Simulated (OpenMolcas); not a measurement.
# C2H8OSi (SMILES CC[SiH2]O): a chain of runs, part 2 of 3

OpenMolcas 26.06. The steps go on from the part before.

## (5) An energy scan at SC-NEVPT2(2,2)/ANO-RCC-VDZP (DKH2, RICD fitting, pt2 variant SC-NEVPT2) (run 4)

step4.inp

```
* C2H8OSi NEVPT2
>>> COPY $CurrDir/step2.RasOrb $Project.RasOrb
>>> ForEach K in (1, 2, 3, 4, 5, 6, 7, 8, 9)

&GATEWAY
  Coord
  $CurrDir/point$K.xyz
  Basis
  ANO-RCC-VDZP
  Group
  NoSym
  RICD

&SEWARD

&RASSCF
  FileOrb
  $Project.RasOrb
  Spin
  1
  Nactel
  2 0 0
  Inactive
  20
  Ras2
  2
  OrbListing
  Nothing

&CASPT2
  SC-NEVPT2
  Frozen
  8
>>> EndDo
```

Run with:

```sh
$ export MOLCAS_MEM=1860
$ pymolcas step4.inp > step4.log
```

Log:

```text
--- Start Module: gateway ---

                                              &GATEWAY

                       available to each process: 1.9 GB of memory, 1 thread

++    Symmetry information:
      ---------------------

                    Character Table for C1

                             E
                    a        1  x, y, xy, Rz, z, xz, Ry, yz, Rx, I
--

++    Basis set information:
      ----------------------

      Basis set label: C.ANO-RCC...3S2P1D.

      Electronic valence basis set:
      ------------------
      Associated Effective Charge   6.000000 au
      Associated Actual Charge      6.000000 au
      Nuclear Model: Point charge

      Shell  nPrim  nBasis  Cartesian Spherical Contaminant
         s      14       3        X
         p       9       2        X
         d       4       1                 X

      Basis set label: SI.ANO-RCC...4S3P1D.

      Electronic valence basis set:
      ------------------
      Associated Effective Charge  14.000000 au
      Associated Actual Charge     14.000000 au
      Nuclear Model: Point charge

      Shell  nPrim  nBasis  Cartesian Spherical Contaminant
         s      17       4        X
         p      12       3        X
         d       5       1                 X

      Basis set label: O.ANO-RCC...3S2P1D.

      Electronic valence basis set:
      ------------------
      Associated Effective Charge   8.000000 au
      Associated Actual Charge      8.000000 au
      Nuclear Model: Point charge

      Shell  nPrim  nBasis  Cartesian Spherical Contaminant
         s      14       3        X
         p       9       2        X
         d       4       1                 X

      Basis set label: H.ANO-RCC...2S1P.

      Electronic valence basis set:
      ------------------
      Associated Effective Charge   1.000000 au
      Associated Actual Charge      1.000000 au
      Nuclear Model: Point charge

      Shell  nPrim  nBasis  Cartesian Spherical Contaminant
         s       8       2        X
         p       4       1        X
--

++    Molecular structure info:
      -------------------------

                    ************************************************
                    **** Cartesian Coordinates / bohr, angstrom ****
                    ************************************************

     Center  Label                x              y              z                     x              y              z
        1      C1              -2.748119      -0.668698      -0.439947             -1.454242      -0.353860      -0.232810
        2      C2              -0.350246      -1.198011       1.073723             -0.185342      -0.633960       0.568190
        3      SI3              2.562200       0.187914      -0.360957              1.355858       0.099440      -0.191010
[... 8 lines of this table left out ...]
       12      H12              1.428365       3.966233      -2.003696              0.755858       2.098840      -1.060310

                    ***************************************
                    *    InterNuclear Distances / bohr    *
                    ***************************************

               1 C1            2 C2            3 SI3           4 O4            5 H5            6 H6
    1 C1       0.000000
    2 C2       2.884643        0.000000
    3 SI3      5.379546        3.530076        0.000000
    4 O4       6.493899        5.532239        3.123700        0.000000
[... 7 lines of this table left out ...]
   12 H12      6.432022        6.269240        4.273156        1.808985        6.662715        5.435539

               7 H7            8 H8            9 H9           10 H10          11 H11          12 H12
    7 H7       0.000000
    8 H8       4.773618        0.000000
    9 H9       4.759086        3.310395        0.000000
   10 H10      8.102707        6.882100        5.610821        0.000000
   11 H11      9.325953        5.614179        5.658965        4.602567        0.000000
   12 H12      8.383327        6.973537        8.045251        5.243207        6.346426        0.000000

                    *******************************************
                    *    InterNuclear Distances / angstrom    *
                    *******************************************

               1 C1            2 C2            3 SI3           4 O4            5 H5            6 H6
    1 C1       0.000000
    2 C2       1.526488        0.000000
    3 SI3      2.846733        1.868036        0.000000
    4 O4       3.436423        2.927535        1.652991        0.000000
[... 7 lines of this table left out ...]
   12 H12      3.403680        3.317539        2.261257        0.957274        3.525757        2.876363

               7 H7            8 H8            9 H9           10 H10          11 H11          12 H12
    7 H7       0.000000
    8 H8       2.526090        0.000000
    9 H9       2.518400        1.751786        0.000000
   10 H10      4.287768        3.641850        2.969118        0.000000
   11 H11      4.935082        2.970896        2.994595        2.435573        0.000000
   12 H12      4.436265        3.690237        4.257363        2.774585        3.358384        0.000000

[... 159 lines left out ...]
                                         RASSCF iterations: Energy and convergence statistics
[... 22 lines left out ...]
      conf/sym  11     Coeff  Weight
[... 24 lines left out ...]
      Final state energy(ies):
[... 93 lines left out ...]
      Spin density orbitals for root   1 are written to the SPDORB.1 file
[... 93 lines left out ...]
      Reference energy:        -444.9936832372
[... 16 lines left out ...]
      Total energy:            -445.5753622362
[... 318 lines left out ...]
      Convergence after 10 iterations
[... 16 lines left out ...]
      Natural orbitals and occupation numbers for root  1
[... 23 lines left out ...]
::    RASSCF root number  1 Total energy:   -445.00476187
[... 102 lines left out ...]
 ###    WARNING: User changed nr of frozen orbitals.                         ###
[... 84 lines left out ...]
      Total energy:            -445.5860224142
[... 15 lines left out ...]
      Reference weight:           0.83705
[... 324 lines left out ...]
      Note: transformation to natural orbitals
[... 12 lines left out ...]
      *                                                    Final results                                                     *
[... 20 lines left out ...]
      Von Neumann Entropy (Root   1) =  0.09670
[... 147 lines left out ...]
      Imaginary shift                            0.00
[... 40 lines left out ...]
      Reference weight:           0.83655
[... 27 lines left out ...]
::    SC-NEVPT2 Root  1     Total energy:   -445.58128465
[... 313 lines left out ...]
      printout of CI-coefficients larger than  0.05 for root  1
[... 12 lines left out ...]
++    Final optimization conditions:
[... 46 lines left out ...]
      Dipole Moment (debye):
[... 136 lines left out ...]
 Compute H0 matrices for state    1
[... 29 lines left out ...]
  FINAL SC-NEVPT2 RESULT:
[... 244 lines left out ...]
      Nuclear repulsion energy =  174.91035279
[... 90 lines left out ...]
      energy=    -444.948454
[... 15 lines left out ...]
      RASSCF energy for state  1                   -444.94845359
[... 102 lines left out ...]
      Natural orbitals for root   1 are written to the RASORB.1 file
[... 92 lines left out ...]
  FINAL PC-NEVPT2 RESULT:
[... 15 lines left out ...]
      Reference energy:        -444.9484535917
[... 306 lines left out ...]
                                         RASSCF iterations: Energy and convergence statistics
[... 22 lines left out ...]
      conf/sym  11     Coeff  Weight
[... 24 lines left out ...]
      Final state energy(ies):
[... 93 lines left out ...]
      Spin density orbitals for root   1 are written to the SPDORB.1 file
[... 93 lines left out ...]
      Reference energy:        -444.9109342616
[... 16 lines left out ...]
      Total energy:            -445.4860797912
[... 313 lines left out ...]
      Convergence after 10 iterations
[... 16 lines left out ...]
      Natural orbitals and occupation numbers for root  1
[... 23 lines left out ...]
::    RASSCF root number  1 Total energy:   -444.87831730
[... 102 lines left out ...]
 ###    WARNING: User changed nr of frozen orbitals.                         ###
[... 84 lines left out ...]
      Total energy:            -445.4508079920
[... 15 lines left out ...]
      Reference weight:           0.83632
[... 319 lines left out ...]
      Note: transformation to natural orbitals
[... 12 lines left out ...]
      *                                                    Final results                                                     *
[... 20 lines left out ...]
      Von Neumann Entropy (Root   1) =  0.81836
[... 147 lines left out ...]
      Imaginary shift                            0.00
[... 40 lines left out ...]
      Reference weight:           0.83713
[... 27 lines left out ...]
::    SC-NEVPT2 Root  1     Total energy:   -445.42495042
[... 308 lines left out ...]
      printout of CI-coefficients larger than  0.05 for root  1
[... 12 lines left out ...]
++    Final optimization conditions:
[... 46 lines left out ...]
      Dipole Moment (debye):
[... 11 lines left out ...]
      LoProp population analysis for root number:  1
      -----------------------------------------------

++    LoProp analysis:
      ----------------

++    Static properties:
      ------------------

      LoProp Charges per center

                   C1       C2       SI3      O4       H5       H6       H7       H8       H9       H10
      Nuclear      6.0000   6.0000  14.0000   8.0000   1.0000   1.0000   1.0000   1.0000   1.0000   1.0000
      Electronic  -6.1903  -6.4412 -12.9817  -8.7956  -1.0065  -0.9129  -0.9030  -0.8939  -0.8984  -1.1708

      Total       -0.1903  -0.4412   1.0183  -0.7956  -0.0065   0.0871   0.0970   0.1061   0.1016  -0.1708

                   H11      H12
      Nuclear      1.0000   1.0000
      Electronic  -1.1518  -0.6539

      Total       -0.1518   0.3461
--

      Natural Bond Order analysis for root number:  1

++    Natural Bond Order analysis
      ---------------------------
      Based on LoProp computed density
      -------------------------------------------------------------------------------------
      Atom A       Atom B       Bond Order
        C2           SI3            0.777
      -------------------------------------------------------------------------------------
      NBO located      1.554 electrons involved in    1 bonds.
      NBO located      0.998 non-bonded electrons on atom C1
      NBO located      0.990 non-bonded electrons on atom C2
      NBO located      0.958 non-bonded electrons on atom SI3
      NBO located      0.997 non-bonded electrons on atom SI3
      NBO located      1.000 non-bonded electrons on atom SI3
      NBO located      1.000 non-bonded electrons on atom SI3
      NBO located      1.000 non-bonded electrons on atom SI3
      NBO located      0.999 non-bonded electrons on atom O4
      The remaining   15.118 electrons are to be considered as diffuse
--

--

      Average orbitals are written to the RASORB file
      Natural orbitals for root   1 are written to the RASORB.1 file
      Spin density orbitals for root   1 are written to the SPDORB.1 file

--- Stop Module: rasscf /rc=_RC_ALL_IS_WELL_ ---
--- Module rasscf spent 3 seconds ---

--- Start Module: caspt2 ---

                                              &CASPT2

                       available to each process: 1.9 GB of memory, 1 thread

 ###############################################################################
 ###    WARNING: User changed nr of frozen orbitals.                         ###
 ###############################################################################

++    Wave function specifications:
      -----------------------------

      Number of closed shell electrons          24
      Number of electrons in active shells       2
      Max number of holes in RAS1 space          0
      Max number of electrons in RAS3 space      0
      Number of inactive orbitals               12
      Number of active orbitals                  2
      Number of secondary orbitals              78
      Spin quantum number                      0.0
      State symmetry                             1
      Number of CSFs                             3
      Number of CASSCF root(s) available         1
      NEVPT2 state passed to geometry opt.       1
      A file JOBMIX will be created
      This is a CASSCF or RASSCF reference function
--

++    Orbital specifications:
      -----------------------

      Symmetry species                           1
                                                 a
      Frozen orbitals                            8
      Inactive orbitals                         12
      Active orbitals                            2
      Secondary orbitals                        78
      Deleted orbitals                           0
      Number of basis functions                100
--

++    NEVPT2 specifications:
      ----------------------

      Type of calculation                        SS-NEVPT2
      Internal contraction for energies          partially and strongly contracted
                                                 (PC-NEVPT2 and SC-NEVPT2)
      Denominator threshold for SC-NEVPT2        1.00E-09
      Fock operator                              state-specific
      0th-order Hamiltonian                      DYALL
      IPEA shift                                 0.00
      Real shift                                 0.00
      Imaginary shift                            0.00
      The input orbitals will be transformed to quasi-canonical
--

--------------------------------------------------------------------------------
 Estimated memory requirements:
  POLY3 :                   250070
  RHS:                      764492
  SIGMA :                   730636
  PRPCTL:                        0
 Available workspace:    232483062

++ NEVPT2 computation for group   1

********************************************************************************
 Multi-State initialization phase begins for group   1
--------------------------------------------------------------------------------
********************************************************************************
 Compute H0 matrices for state    1
--------------------------------------------------------------------------------
--------------------------------------------------------------------------------
 H0 matrices have been computed.

********************************************************************************
  NEVPT2 EQUATION SOLUTION
--------------------------------------------------------------------------------

  Total nr of NEVPT2 parameters:
   Before reduction:      627750
   After  reduction:      614079

 Variance of |WF0>:       1.9614526885
-----------------------------------------------------------------------------------------------------------------------------

  FINAL PC-NEVPT2 RESULT:

      Reference energy:        -444.8449809494
      E2 (Non-variational):      -0.5675832887
      E2 (Variational):          -0.5675832887
      Total energy:            -445.4125642381
      Residual norm:              0.0000000000
      Reference weight:           0.83797

      Contributions to the PC-NEVPT2 correlation energy
      Active & Virtual Only:         -0.0001833416
      One Inactive Excited:          -0.0377120791
      Two Inactive Excited:          -0.5296878680

  FINAL SC-NEVPT2 RESULT:

      Reference energy:        -444.8449809494
      E2 (Non-variational):      -0.5675457447
      E2 (Variational):          -0.5675457447
      Total energy:            -445.4125266941
      Residual norm:              0.0000000000
      Reference weight:           0.83804

      Contributions to the SC-NEVPT2 correlation energy
      Active & Virtual only:         -0.0001833733
      One Inactive Excited:          -0.0376761508
      Two Inactive Excited:          -0.5296862207

   (Skip denominator check etc. with SC-NEVPT2 wavefunction)

   (Skipping property calculation,
    use PROP keyword to activate)
--

  Total SC-NEVPT2 energies:
::    SC-NEVPT2 Root  1     Total energy:   -445.41252669

  A NEW JOBIPH FILE NAMED 'JOBMIX' IS PREPARED.
********************************************************************************
--- Stop Module: caspt2 /rc=_RC_ALL_IS_WELL_ ---

>>> END FOREACH

.##################.
.# Happy landing! #.
.##################.

    Timing: Wall=77.73 User=71.94 System=5.65
```

Run time: 78 s. Hardware: 1 thread of Arm Neoverse V1, shared host; peak memory 0.087 GiB.

The scan, from its lowest point:

| H5–C1 (Å) | energy (kJ/mol) |
| --- | --- |
| 0.984 | 27.9 |
| 1.094 | 0.0 |
| 1.203 | 12.3 |
| 1.367 | 66.0 |
| 1.586 | 157.2 |
| 1.859 | 262.3 |
| 2.188 | 355.1 |
| 2.625 | 422.8 |
| 3.281 | 455.4 |

[end of part 2 of 3]
